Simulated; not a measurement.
# TaRu2: one candidate structure, part 2 of 3

Aim: relax TaRu2 from this start, AlB2 type (P6/mmm, No. 191), and see where it ends.

DFT PBE, scalar-relativistic, plane waves, PAW. The steps go on from the part before.

### 4 Coarse relaxation

input.yaml reads:

```yaml
crystal:
  lattice:
    - [4.3721065879, 0.0, 0.0]
    - [-2.1860532939, 3.7863553731, 0.0]
    - [0.0, 0.0, 2.796339462]
  atoms:
    - { symbol: Ta, position: [0.0, 0.0, 0.0] }
    - { symbol: Ru, position: [0.3333333333, 0.6666666667, 0.5] }
    - { symbol: Ru, position: [0.6666666667, 0.3333333333, 0.5] }
basis:
  ecutwfc: 420
kpoints:
  mp_grid: { grid: [6, 6, 6] }
hamiltonian:
  xc: pbe
scf:
  occupations: { method: gaussian, width: 0.1 }
  lower_state_search: "off"
output:
  forces: true
  stress: true
  eigenvalues: true
relax:
  adjacent_minimum: "off"
  f_tol: 0.04
  max_steps: 70
  cell: { stress_tol: 0.4 }
```

The run is started by

```console
dft run input.yaml --threads 1 --pin off --max-ram 2560MiB --backend cpu --events-out ev --progress --plain --runs-dir out
```

What it wrote, cut to the lines that bear on the results:

```text
Warning: RAYON_NUM_THREADS=1 ignored (pool sized by the plan → 1); use --threads N
[...]
Pseudopotentials: kind: paw
Pseudopotential: Ta, paw, valence charge 13, recommended cutoff 420 eV (normal), Ta.paw
Pseudopotential: Ru, paw, valence charge 16, recommended cutoff 420 eV (normal), Ru.paw
Functional definition: PBE
[...]
Crystal: 3 atoms, lattice volume = 46.292 Å³
[...]
  F+E_penalty+E_count = -21689.68734389 eV   max|allowed force component| = 3.055e-17 eV/Å   (the final SCF, on the basis selected at the relaxed cell)
  cell:  # Å, volume = 46.3017 Å³
    - [4.359719338084759, -2.8785756936099495e-11, 0.0]
    - [-2.1798596690174503, 3.775627700166072, 0.0]
    - [0.0, 0.0, 2.8128693094601527]
  atoms:
    - { symbol: Ta, position: [2.716649374121635e-35, 3.1084171247897946e-35, 0.0] }
    - { symbol: Ru, position: [0.33333333333333326, 0.6666666666666665, 0.5] }
    - { symbol: Ru, position: [0.6666666666666664, 0.3333333333333333, 0.5] }
```

Wall time 4.5 s (1 thread of Intel Xeon 6975P-C (Granite Rapids), shared host); peak memory 0.37 GiB.

Relaxation path:

| step | E - E(step 1) (eV/cell) | largest force component (eV/Å) | pressure (GPa) | volume (Å³) |
| --- | --- | --- | --- | --- |
| 1 | 0.0000 | 0.0000 | -0.09 | 46.29 |
| 2 | -0.0009 | 0.0000 | -0.31 | 46.42 |
| 3 | -0.0021 | 0.0000 | 0.12 | 46.30 |
| 4 | -0.0021 | 0.0000 | 0.12 | 46.30 |

Step 1 is the start. Step 4 repeats the geometry before it on a plane-wave basis chosen anew for that cell, so its energy need not be comparable with the rows above.

|  | before | after | change |
| --- | --- | --- | --- |
| a (Å) | 4.372 | 4.360 | -0.3 % |
| b (Å) | 4.372 | 4.360 | -0.3 % |
| c (Å) | 2.796 | 2.813 | +0.6 % |
| volume (Å³/atom) | 15.43 | 15.43 | 0.0 % |
| shortest distance (Å) | 2.524 | 2.517 | -0.3 % |
| space group (0.01 Å) | P6/mmm | P6/mmm | same |

Forces and stress were held to the start's 24 operations: a distortion of lower symmetry was not tested.

(Part 2 of 3 ends here.)
